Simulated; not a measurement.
# AcAuSi (BaPtSb type): from the first guess to the electronic structure, part 2 of 3

What volume does AcAuSi (BaPtSb type) take, and is it a metal or an insulator at this level? The pressure is brought towards zero step by step, and the electronic structure follows. The start comes from a prototype table, not from a measured structure.

DFT PBEsol, scalar-relativistic, plane waves, PAW.

## 5. Stepping to 27.170 Å³/atom, shape and atoms relaxed (PBEsol, 6×6×4 mesh)

input.yaml reads:

```yaml
crystal:
  lattice:
    - [4.4377440692, 0.0, 0.0]
    - [-2.2188720346, 3.8431990994, 0.0]
    - [0.0, 0.0, 4.7792595444]
  atoms:
    - { symbol: Ac, position: [0.0, 0.0, 0.0] }
    - { symbol: Au, position: [0.6666666667, 0.3333333333, 0.5] }
    - { symbol: Si, position: [0.3333333333, 0.6666666667, 0.5] }
basis:
  ecutwfc: 600
  ecutrho_ratio: 5
kpoints:
  mp_grid: { grid: [6, 6, 4] }
hamiltonian:
  xc: pbesol
scf:
  occupations: { method: gaussian, width: 0.05 }
output:
  forces: true
  stress: true
  eigenvalues: true
relax:
  f_tol: 0.04
  max_steps: 40
  cell: { stress_tol: 0.4, fix: [volume] }
```

On the command line:

```sh
$ dft run input.yaml --threads 4 --pin off --max-ram 4096MiB --backend cpu --events-out ev --progress --plain --runs-dir out
```

Log:

```text
Warning: RAYON_NUM_THREADS=4 ignored (pool sized by the plan → 4); use --threads N
[... 8 set-up lines as earlier in the session ...]
Crystal: 3 atoms, lattice volume = 81.511 Å³
Basis set: ecut = 600 eV, 2665 PW (Γ), exchange–correlation on 80×80×90 points (8 copies of the dense FFT grid, shifted against one another)
Bands: 27, of which v1, the nominal top of the filled ones, is band 22 counted from 1 (21 counted from 0)
[... 1 set-up line as earlier in the session ...]
Space group: P-6m2 (ITA 187), of the structure as read, at distance tolerance 4.3e-5 Å
k-points: 21 of 144 (time reversal used)
[... 13 set-up lines as earlier in the session ...]
SCF iter   1: F=—  HF=-29508.789775 eV  |F-HF|=—  |Δ(HF+E_count)|=         —  Δρ=3.45e-1  dr2=2.27e2  ethr=3.10e-3  ⟨swp⟩=13.2  Hψ=3961  notcnv=0
preconditioner: auto → Resta (q_TF=auto, 2.462 Å⁻¹)  ε∞=8.1  [insulator: Δε(μ)=0.051 eV  Ē_g=7.543 eV  σ=0.050 eV  W_gap=0.52  n_scr=20 (ndim 8)  ℏωp=20.1 eV  f_vac=0.000  D(μ)=6.05/eV (n_scr^D=70)  ε∞_Penn≈8.1]
SCF iter   2: F=—  HF=-29490.586837 eV  |F-HF|=—  |Δ(HF+E_count)|=    1.82e1  Δρ=6.98e-2  dr2=7.58e0  ethr=3.10e-3  ⟨swp⟩=6.3  Hψ=1896  notcnv=0  defer=6
SCF iter   3: F=—  HF=-29489.563775 eV  |F-HF|=—  |Δ(HF+E_count)|=    1.02e0  Δρ=3.06e-2  dr2=1.70e0  ethr=3.10e-3  ⟨swp⟩=3.2  Hψ=1056  notcnv=0  defer=12
SCF iter   4: F=—  HF=-29489.236234 eV  |F-HF|=—  |Δ(HF+E_count)|=   3.28e-1  Δρ=7.46e-3  dr2=1.42e-1  ethr=3.10e-3  ⟨swp⟩=3.0  Hψ=917  notcnv=0  defer=12
SCF iter   5: F=—  HF=-29489.205030 eV  |F-HF|=—  |Δ(HF+E_count)|=   3.12e-2  Δρ=2.76e-3  dr2=2.00e-2  ethr=3.22e-4  ⟨swp⟩=3.9  Hψ=986  notcnv=0  defer=10
SCF iter   6: F=—  HF=-29489.201144 eV  |F-HF|=—  |Δ(HF+E_count)|=   3.89e-3  Δρ=1.26e-3  dr2=3.65e-3  ethr=4.55e-5  ⟨swp⟩=2.0  Hψ=701  notcnv=0  defer=10
SCF iter   7: F=—  HF=-29489.200329 eV  |F-HF|=—  |Δ(HF+E_count)|=   8.15e-4  Δρ=2.54e-4  dr2=1.52e-4  ethr=8.29e-6  ⟨swp⟩=2.0  Hψ=726  notcnv=0  defer=10
SCF iter   8: F=—  HF=-29489.200297 eV  |F-HF|=—  |Δ(HF+E_count)|=   3.14e-5  Δρ=6.70e-5  dr2=9.43e-6  ethr=3.45e-7  ⟨swp⟩=2.1  Hψ=791  notcnv=0  defer=10
SCF iter   9: F=—  HF=-29489.200354 eV  |F-HF|=—  |Δ(HF+E_count)|=   5.66e-5  Δρ=2.78e-5  dr2=1.78e-6  ethr=2.14e-8  ⟨swp⟩=2.4  Hψ=717  notcnv=0  defer=10
SCF iter  10: F=-29489.200353 eV  HF=-29489.200353 eV  |F-HF|=4.50e-9  |Δ(HF+E_count)|=   4.68e-7  Δρ=2.29e-6  dr2=6.68e-9  ethr=2.27e-10  ⟨swp⟩=12.3  Hψ=3928  notcnv=0
SCF 1 converged in 10 iterations: F = -29489.200353 eV  dr2 = 6.68e-9
relax step   1: F+E_penalty+E_count = -29489.20035348 eV  Δ(F+E_penalty+E_count) = +0.000e0 eV  max|allowed force component| = 9.869e-17 eV/Å  Δτ_max = 0.0000 Å  P = -7.125 GPa  Ω = 81.511 Å³  fix = [volume]  reactions: volume -7.125 GPa  (10 SCF iters, dr2 threshold 1.00e-7 eV, accepted)
[... 2 set-up lines as earlier in the session ...]
iter 1 solved again at ethr=9.06e-8 eV; its pass at ethr=3.10e-3 eV (dr2=3.98e-5 eV) is discarded
SCF iter   1: F=—  HF=-29489.200284 eV  |F-HF|=—  |Δ(HF+E_count)|=         —  Δρ=2.43e-6  dr2=7.32e-9  ethr=9.06e-8  ⟨swp⟩=4.7  Hψ=5310  notcnv=0
eigensolver tolerance schedule: the retry pair's looser diagonalisation over-reported the residual by 5439.02 of it (diagonalisation noise at 0.19 of the residual, at the tolerance the schedule requests for it); recorded, not acted on — ethr = c·dr2/N_el stays at c = 1.0e-1
preconditioner: auto → Kerker (q_TF=auto, 2.462 Å⁻¹)  [metal: Δε(μ)=0.049 eV  Ē_g=9.600 eV  σ=0.050 eV  W_gap=0.48  n_scr=20 (ndim 8)  ℏωp=20.1 eV  f_vac=0.000  D(μ)=2.78/eV (n_scr^D=20)]
SCF iter   2: F=—  HF=-29489.200353 eV  |F-HF|=—  |Δ(HF+E_count)|=   6.93e-5  Δρ=1.12e-6  dr2=1.65e-9  ethr=4.36e-12  ⟨swp⟩=7.9  Hψ=3786  notcnv=0
SCF iter   3: F=-29489.200353 eV  HF=-29489.200353 eV  |F-HF|=1.53e-10  |Δ(HF+E_count)|=  1.02e-10  Δρ=6.26e-7  dr2=5.81e-10  ethr=3.75e-12  ⟨swp⟩=3.0  Hψ=1869  notcnv=0
SCF 2 converged in 3 iterations: F = -29489.200353 eV  dr2 = 5.81e-10
relax step   2: F+E_penalty+E_count = -29489.20035348 eV  Δ(F+E_penalty+E_count) = -3.074e-9 eV  max|allowed force component| = 1.234e-16 eV/Å  Δτ_max = 0.0000 Å  P = -7.125 GPa  Ω = 81.511 Å³  fix = [volume]  reactions: volume -7.125 GPa  stress off target by 3.80e-1 GPa on what of the cell is left free  SCF on the basis re-selected at this cell (its energy is not comparable with the rows above)  (3 SCF iters)
basis re-selected at this cell: Δ(F+E_penalty+E_count) = -3.074e-9 eV, ΔP = +0.000 GPa vs the last step (what re-selecting the basis moved, of the pressure what is left beyond the Pulay correction that the steps carried, after the strain that the cell walked since its last selection, with what the two solves' SCF thresholds leave and, on support functions, any second-order correction that the steps lacked; it is no measure of the basis error at this ecutwfc). This SCF's stress stands 3.80e-1 GPa from its target on what of the cell is left free (relax.cell.stress_tol is 4.00e-1 GPa) and its largest allowed force component is 1.23e-16 eV/Å (relax.f_tol is 4.00e-2 eV/Å): within both
SCF converged after 3 iterations
Free energy (F): -29489.200353 eV
Harris-Foulkes:  -29489.200353 eV  (|F-HF|=1.53e-10)
Internal energy: -29489.196879 eV  (E = F + TS)
E sigma→0 (E₀):  -29489.198616 eV
Entropy (-TS):   -0.003474 eV (-1.158 meV/atom)
Fermi energy:    12.736588 eV
--- Per-component energies (eV) ---
  E_band       = -984.144610
  E_kinetic    = 1036.269220
  E_local      = -6005.785322  (includes V_loc(G=0)·N_el)
  E_nonlocal   = 732.470245
  E_hartree    = 2298.890508
  E_xc         = -894.240180
  E_vxc        = -544.199944  (∫ρ·V_xc dr)
  E_paw        = -21541.382876  (= ΣΔE_a)
  E_vpaw       = -800.680021  (= ΣTr[D̂ρ^β])
  E_aug_tail   = 0.000687  (compensation charges beyond the density's cutoff)
  E_ewald      = -5115.998009
  E_core_change = 0.578849  (= ΣΔE_core)
  E_smearing   = -0.003474  (= −TS)
  E_closure    = -0.000000  (closes the sum)
  Σ components = -29489.200353   (vs F -29489.200353, Δ=0.00e0)
--- Forces (eV/Å), atoms counted from 1 ---
  atom   1  Ac     0.00000000    -0.00000000     0.00000000
  atom   2  Au    -0.00000000     0.00000000     0.00000000
  atom   3  Si     0.00000000    -0.00000000     0.00000000
  max |Σ_I F_I| component: 1.48e-16 eV/Å
--- Stress (GPa, compression-positive) ---
       -6.934610       0.000000       0.000000
        0.000000      -6.934610       0.000000
        0.000000       0.000000      -7.504618
  P = ⅓ Tr σ = -7.1246 GPa (-71.246 kbar)
--- Band table (eV; the first three rows and the last of 21) ---
  k-point 0: bands = ["-93.5813", "-61.9329", "-61.9329", "-61.9294", "-61.9225", "-61.9225", "-44.9687", "-44.9687", "-44.8584", "-22.7484", "-2.4183", "-2.2543", "-2.2543", "3.4029", "7.1504", "7.1504", "7.7091", "8.0449", "8.0449", "12.0814", "12.6061", "12.8555", "12.8555", "13.6909", "16.0233", "16.0233", "16.5756"]
[... 3 lines left out ...]
--- Relaxed structure (1 steps of the walk, 1 accepted, 1 SCFs on fresh bases) ---
  F+E_penalty+E_count = -29489.20035348 eV   max|allowed force component| = 1.234e-16 eV/Å   (the final SCF, on the basis selected at the relaxed cell)
  cell:  # Å, volume = 81.5109 Å³
    - [4.437744069187917, 0.0, 0.0]
    - [-2.2188720345939585, 3.843199099410464, 0.0]
    - [0.0, 0.0, 4.7792595444]
  atoms:
    - { symbol: Ac, position: [0.0, 0.0, 0.0] }
    - { symbol: Au, position: [0.6666666666666666, 0.3333333333333333, 0.5] }
    - { symbol: Si, position: [0.3333333333333333, 0.6666666666666666, 0.5] }
```

Wall time 9.6 s (4 threads of Arm Neoverse N1, shared host); peak memory 0.6 GiB.

The steps of the relaxation:

```
step  energy from step 1 (meV/atom)  largest force component (eV/Å)  pressure (GPa)  volume (Å³/atom)
   1                            0.0                           0.000           -7.12            27.170
   2                            0.0                           0.000           -7.12            27.170
```

Step 1 is the start. Step 2 repeats the geometry before it on a plane-wave basis chosen anew for the final cell, which leaves the energy as it was.

Result: volume 27.170 Å³/atom, pressure -7.12 GPa, no gap.

## 6. Next volume: 25.812 Å³/atom, shape and atoms relaxed (PBEsol, 6×6×4 mesh)

Changes to input.yaml since step 5:

```diff
@@ -2,5 +2,5 @@
   lattice:
-    - [4.4377440692, 0.0, 0.0]
-    - [-2.2188720346, 3.8431990994, 0.0]
-    - [0.0, 0.0, 4.7792595444]
+    - [4.3625135346, 0.0, 0.0]
+    - [-2.1812567673, 3.7780475453, 0.0]
+    - [0.0, 0.0, 4.6982394934]
   atoms:
```

On the command line:

```sh
$ dft run input.yaml --threads 4 --pin off --max-ram 4096MiB --backend cpu --events-out ev --progress --plain --runs-dir out
```

Log:

```text
Warning: RAYON_NUM_THREADS=4 ignored (pool sized by the plan → 4); use --threads N
[... 8 set-up lines as earlier in the session ...]
Crystal: 3 atoms, lattice volume = 77.435 Å³
Basis set: ecut = 600 eV, 2569 PW (Γ), exchange–correlation on 80×80×90 points (8 copies of the dense FFT grid, shifted against one another)
Bands: 27, of which v1, the nominal top of the filled ones, is band 22 counted from 1 (21 counted from 0)
[... 2 set-up lines as earlier in the session ...]
k-points: 21 of 144 (time reversal used)
[... 13 set-up lines as earlier in the session ...]
SCF iter   1: F=—  HF=-29508.598209 eV  |F-HF|=—  |Δ(HF+E_count)|=         —  Δρ=3.40e-1  dr2=2.04e2  ethr=3.10e-3  ⟨swp⟩=12.2  Hψ=3745  notcnv=0
preconditioner: auto → Kerker (q_TF=auto, 2.483 Å⁻¹)  [metal: Δε(μ)=0.042 eV  Ē_g=7.655 eV  σ=0.050 eV  W_gap=0.45  n_scr=20 (ndim 8)  ℏωp=20.7 eV  f_vac=0.000  D(μ)=6.52/eV (n_scr^D=70)]
SCF iter   2: F=—  HF=-29492.683727 eV  |F-HF|=—  |Δ(HF+E_count)|=    1.59e1  Δρ=1.10e-1  dr2=2.02e1  ethr=3.10e-3  ⟨swp⟩=6.1  Hψ=1814  notcnv=0  defer=5
SCF iter   3: F=—  HF=-29490.169523 eV  |F-HF|=—  |Δ(HF+E_count)|=    2.51e0  Δρ=4.22e-2  dr2=3.68e0  ethr=3.10e-3  ⟨swp⟩=4.1  Hψ=1148  notcnv=0  defer=15
SCF iter   4: F=—  HF=-29489.502984 eV  |F-HF|=—  |Δ(HF+E_count)|=   6.67e-1  Δρ=1.46e-2  dr2=5.68e-1  ethr=3.10e-3  ⟨swp⟩=4.0  Hψ=1118  notcnv=0  defer=11
SCF iter   5: F=—  HF=-29489.368835 eV  |F-HF|=—  |Δ(HF+E_count)|=   1.34e-1  Δρ=6.64e-3  dr2=1.16e-1  ethr=1.29e-3  ⟨swp⟩=4.2  Hψ=927  notcnv=0  defer=12
SCF iter   6: F=—  HF=-29489.346199 eV  |F-HF|=—  |Δ(HF+E_count)|=   2.26e-2  Δρ=2.90e-3  dr2=1.94e-2  ethr=2.63e-4  ⟨swp⟩=3.8  Hψ=934  notcnv=0  defer=9
SCF iter   7: F=—  HF=-29489.342254 eV  |F-HF|=—  |Δ(HF+E_count)|=   3.94e-3  Δρ=7.67e-4  dr2=1.24e-3  ethr=4.41e-5  ⟨swp⟩=2.4  Hψ=822  notcnv=0  defer=9
SCF iter   8: F=—  HF=-29489.342006 eV  |F-HF|=—  |Δ(HF+E_count)|=   2.48e-4  Δρ=2.80e-4  dr2=1.69e-4  ethr=2.81e-6  ⟨swp⟩=2.0  Hψ=788  notcnv=0  defer=9
SCF iter   9: F=—  HF=-29489.341966 eV  |F-HF|=—  |Δ(HF+E_count)|=   4.02e-5  Δρ=8.97e-5  dr2=1.64e-5  ethr=3.85e-7  ⟨swp⟩=2.1  Hψ=753  notcnv=0  defer=9
SCF iter  10: F=—  HF=-29489.341954 eV  |F-HF|=—  |Δ(HF+E_count)|=   1.17e-5  Δρ=9.69e-6  dr2=1.45e-7  ethr=3.72e-8  ⟨swp⟩=2.0  Hψ=780  notcnv=0  defer=9
SCF iter  11: F=-29489.341954 eV  HF=-29489.341954 eV  |F-HF|=7.60e-10  |Δ(HF+E_count)|=   1.87e-8  Δρ=2.39e-6  dr2=6.22e-9  ethr=2.27e-10  ⟨swp⟩=12.8  Hψ=3575  notcnv=0
SCF 1 converged in 11 iterations: F = -29489.341954 eV  dr2 = 6.22e-9
relax step   1: F+E_penalty+E_count = -29489.34195392 eV  Δ(F+E_penalty+E_count) = +0.000e0 eV  max|allowed force component| = 2.251e-16 eV/Å  Δτ_max = 0.0000 Å  P = -3.838 GPa  Ω = 77.435 Å³  fix = [volume]  reactions: volume -3.838 GPa  (11 SCF iters, dr2 threshold 1.00e-7 eV, accepted)
[... 12 lines left out ...]
relax step   2: F+E_penalty+E_count = -29489.34783698 eV  Δ(F+E_penalty+E_count) = -5.883e-3 eV  max|allowed force component| = 1.357e-16 eV/Å  Δτ_max = 0.0000 Å  P = -4.051 GPa  Ω = 77.435 Å³  energy of the carried Pulay correction = -9.426e-7 eV  fix = [volume]  reactions: volume -4.051 GPa  (6 SCF iters, dr2 threshold 3.00e-7 eV, accepted)
[... 10 lines left out ...]
relax step   3: F+E_penalty+E_count = -29489.35198471 eV  Δ(F+E_penalty+E_count) = -4.148e-3 eV  max|allowed force component| = 5.755e-16 eV/Å  Δτ_max = 0.0000 Å  P = -4.225 GPa  Ω = 77.435 Å³  energy of the carried Pulay correction = -1.707e-6 eV  fix = [volume]  reactions: volume -4.225 GPa  (6 SCF iters, dr2 threshold 3.00e-7 eV, accepted)
[... 10 lines left out ...]
relax step   4: F+E_penalty+E_count = -29489.32830848 eV  Δ(F+E_penalty+E_count) = +2.368e-2 eV  max|allowed force component| = 1.234e-16 eV/Å  Δτ_max = 0.0000 Å  P = -4.987 GPa  Ω = 77.435 Å³  energy of the carried Pulay correction = -4.808e-6 eV  fix = [volume]  (6 SCF iters, dr2 threshold 3.00e-7 eV, rejected (line search))
[... 11 lines left out ...]
relax step   5: F+E_penalty+E_count = -29489.35438327 eV  Δ(F+E_penalty+E_count) = -2.399e-3 eV  max|allowed force component| = 6.322e-17 eV/Å  Δτ_max = 0.0000 Å  P = -4.372 GPa  Ω = 77.435 Å³  energy of the carried Pulay correction = -2.403e-6 eV  fix = [volume]  reactions: volume -4.372 GPa  (8 SCF iters, accepted)
[... 7 lines left out ...]
relax step   6: F+E_penalty+E_count = -29489.35439657 eV  Δ(F+E_penalty+E_count) = -1.330e-5 eV  max|allowed force component| = 7.556e-17 eV/Å  Δτ_max = 0.0000 Å  P = -4.372 GPa  Ω = 77.435 Å³  fix = [volume]  reactions: volume -4.372 GPa  stress off target by 3.12e-2 GPa on what of the cell is left free  SCF on the basis re-selected at this cell (its energy is not comparable with the rows above)  (3 SCF iters)
basis re-selected at this cell: Δ(F+E_penalty+E_count) = -1.330e-5 eV, ΔP = -0.000 GPa vs the last step (what re-selecting the basis moved, of the pressure what is left beyond the Pulay correction that the steps carried, after the strain that the cell walked since its last selection, with what the two solves' SCF thresholds leave and, on support functions, any second-order correction that the steps lacked; it is no measure of the basis error at this ecutwfc). This SCF's stress stands 3.12e-2 GPa from its target on what of the cell is left free (relax.cell.stress_tol is 4.00e-1 GPa) and its largest allowed force component is 7.56e-17 eV/Å (relax.f_tol is 4.00e-2 eV/Å): within both
SCF converged after 3 iterations
Free energy (F): -29489.354397 eV
Harris-Foulkes:  -29489.354397 eV  (|F-HF|=2.91e-11)
Internal energy: -29489.348310 eV  (E = F + TS)
E sigma→0 (E₀):  -29489.351353 eV
Entropy (-TS):   -0.006087 eV (-2.029 meV/atom)
Fermi energy:    13.419627 eV
--- Per-component energies (eV) ---
  E_band       = -947.624604
  E_kinetic    = 1039.086477
  E_local      = -5873.363179  (includes V_loc(G=0)·N_el)
  E_nonlocal   = 732.802188
  E_hartree    = 2250.279559
  E_xc         = -895.537967
  E_vxc        = -545.923629  (∫ρ·V_xc dr)
  E_paw        = -21541.508670  (= ΣΔE_a)
  E_vpaw       = -800.786438  (= ΣTr[D̂ρ^β])
  E_aug_tail   = 0.000688  (compensation charges beyond the density's cutoff)
  E_ewald      = -5201.686254
  E_core_change = 0.578849  (= ΣΔE_core)
  E_smearing   = -0.006087  (= −TS)
  E_closure    = -0.000000  (closes the sum)
  Σ components = -29489.354397   (vs F -29489.354397, Δ=0.00e0)
--- Forces (eV/Å), atoms counted from 1 ---
  atom   1  Ac     0.00000000    -0.00000000     0.00000000
  atom   2  Au     0.00000000    -0.00000000     0.00000000
  atom   3  Si     0.00000000     0.00000000    -0.00000000
  max |Σ_I F_I| component: 9.25e-17 eV/Å
--- Stress (GPa, compression-positive) ---
       -4.356247       0.000000      -0.000000
        0.000000      -4.356247       0.000000
       -0.000000       0.000000      -4.403051
  P = ⅓ Tr σ = -4.3718 GPa (-43.718 kbar)
--- Band table (eV; the first three rows and the last of 21) ---
  k-point 0: bands = ["-92.8815", "-60.8856", "-60.8856", "-60.8776", "-60.8711", "-60.8711", "-44.2574", "-44.2574", "-44.1889", "-21.7370", "-1.4312", "-1.3011", "-1.3011", "4.0734", "7.8548", "7.8548", "8.2977", "8.6923", "8.6923", "13.1194", "13.3365", "13.4334", "13.4334", "14.6357", "16.9454", "16.9454", "17.3845"]
[... 3 lines left out ...]
--- Relaxed structure (5 steps of the walk, 4 accepted, 1 SCFs on fresh bases) ---
  F+E_penalty+E_count = -29489.35439657 eV   max|allowed force component| = 7.556e-17 eV/Å   (the final SCF, on the basis selected at the relaxed cell)
  cell:  # Å, volume = 77.4354 Å³
    - [4.431918697323414, 0.0, 1.9712005898762425e-34]
    - [-2.215959348661707, 3.838154179389312, -1.094869749663926e-18]
    - [2.122898275807868e-34, -1.3615393232379142e-18, 4.5522400617207]
  atoms:
    - { symbol: Ac, position: [7.080119210938596e-35, 1.4160238421877193e-34, 3.700719722338682e-36] }
    - { symbol: Au, position: [0.6666666666666666, 0.3333333333333333, 0.5] }
    - { symbol: Si, position: [0.3333333333333333, 0.6666666666666666, 0.5] }
```

Wall time 28 s (4 threads of Arm Neoverse N1, shared host); peak memory 0.6 GiB.

The steps of the relaxation:

```
step  energy from step 1 (meV/atom)  largest force component (eV/Å)  pressure (GPa)  volume (Å³/atom)
   1                            0.0                           0.000           -3.84            25.812
   2                           -2.0                           0.000           -4.05            25.812
   3                           -3.3                           0.000           -4.22            25.812
   4                            4.5                           0.000           -4.99            25.812
   5                           -4.1                           0.000           -4.37            25.812
   6                           -4.1                           0.000           -4.37            25.812
```

Step 1 is the start. Step 4 was tried and not accepted. Step 6 repeats the geometry before it on a plane-wave basis chosen anew for the final cell, which leaves the energy as it was. The run keeps the 12 symmetry operations that it found, so it can't reach a distortion that breaks them.

In short: volume 25.812 Å³/atom, pressure -4.37 GPa, no gap.

## 7. Volume 24.521 Å³/atom, shape and atoms relaxed (PBEsol, 6×6×4 mesh)

Changes to input.yaml since step 6:

```diff
@@ -2,5 +2,5 @@
   lattice:
-    - [4.3625135346, 0.0, 0.0]
-    - [-2.1812567673, 3.7780475453, 0.0]
-    - [0.0, 0.0, 4.6982394934]
+    - [4.3567869169, 0.0, 0.0]
+    - [-2.1783934584, 3.7730881489, 0.0]
+    - [0.0, 0.0, 4.4750685421]
   atoms:
```

On the command line:

```sh
$ dft run input.yaml --threads 4 --pin off --max-ram 4096MiB --backend cpu --events-out ev --progress --plain --runs-dir out
```

Log, shortened:

```text
Warning: RAYON_NUM_THREADS=4 ignored (pool sized by the plan → 4); use --threads N
[...]
[... 5 set-up lines as earlier in the session ...]
[...]
Crystal: 3 atoms, lattice volume = 73.564 Å³
[...]
  cell:  # Å, volume = 73.5636 Å³
    - [4.375055344811552, -2.8988404850037036e-11, 0.0]
    - [-2.1875276723806714, 3.7889090715841856, 0.0]
    - [0.0, 0.0, 4.437774483691315]
  atoms:
    - { symbol: Ac, position: [4.896793512802649e-35, 1.0775926626563076e-34, 0.0] }
    - { symbol: Au, position: [0.6666666666666667, 0.33333333333333337, 0.5000000000000001] }
    - { symbol: Si, position: [0.3333333333333333, 0.6666666666666666, 0.5000000000000001] }
```

Wall time 13 s (4 threads of Arm Neoverse N1, shared host); peak memory 0.57 GiB.

How the relaxation went:

```
step  energy from step 1 (meV/atom)  largest force component (eV/Å)  pressure (GPa)  volume (Å³/atom)
   1                            0.0                           0.000           -0.19            24.521
   2                           -0.9                           0.000           -0.40            24.521
   3                           -0.9                           0.000           -0.40            24.521
```

Step 1 is the start. Step 3 repeats the geometry before it on a plane-wave basis chosen anew for the final cell, which leaves the energy as it was.

This gives: volume 24.521 Å³/atom, pressure -0.40 GPa, no gap.

## 8. The same volume on a finer mesh, shape and atoms relaxed

input.yaml reads:

```yaml
crystal:
  lattice:
    - [4.3750553448, 0.0, 0.0]
    - [-2.1875276724, 3.7889090716, 0.0]
    - [0.0, 0.0, 4.4377744837]
  atoms:
    - { symbol: Ac, position: [0.0, 0.0, 0.0] }
    - { symbol: Au, position: [0.6666666667, 0.3333333333, 0.5] }
    - { symbol: Si, position: [0.3333333333, 0.6666666667, 0.5] }
basis:
  ecutwfc: 600
  ecutrho_ratio: 5
kpoints:
  mp_grid: { grid: [8, 8, 8] }
hamiltonian:
  xc: pbesol
scf:
  occupations: { method: gaussian, width: 0.05 }
output:
  forces: true
  stress: true
  eigenvalues: true
relax:
  f_tol: 0.01
  max_steps: 40
  cell: { stress_tol: 0.1, fix: [volume] }
```

On the command line:

```sh
$ dft run input.yaml --threads 4 --pin off --max-ram 4096MiB --backend cpu --events-out ev --progress --plain --runs-dir out
```

Log, shortened:

```text
Warning: RAYON_NUM_THREADS=4 ignored (pool sized by the plan → 4); use --threads N
[...]
[... 5 set-up lines as earlier in the session ...]
[...]
Crystal: 3 atoms, lattice volume = 73.564 Å³
[...]
  cell:  # Å, volume = 73.5636 Å³
    - [4.372147201578318, -1.615417817101641e-19, -5.384726057005501e-20]
    - [-2.186073600789159, 3.786390545651866, 2.6923630285028027e-20]
    - [-5.461919453377516e-20, 6.119359691165242e-34, 4.443680037842662]
  atoms:
    - { symbol: Ac, position: [-1.128485134408536e-34, 6.777429977873782e-35, -3.61654614541065e-36] }
    - { symbol: Au, position: [0.6666666666666667, 0.33333333333333337, 0.5000000000000001] }
    - { symbol: Si, position: [0.33333333333333337, 0.6666666666666667, 0.5000000000000001] }
```

Run time: 29 s. Hardware: 4 threads of Arm Neoverse N1, shared host; peak memory 0.63 GiB.

How the relaxation went:

```
step  energy from step 1 (meV/atom)  largest force component (eV/Å)  pressure (GPa)  volume (Å³/atom)
   1                            0.0                           0.000           -0.45            24.521
   2                            0.0                           0.000           -0.42            24.521
   3                            0.0                           0.000           -0.42            24.521
```

Step 1 is the start. Step 3 repeats the geometry before it on a plane-wave basis chosen anew for the final cell, which leaves the energy as it was.

Read off: volume 24.521 Å³/atom, pressure -0.42 GPa, a metal on this mesh.

[end of part 2 of 3]
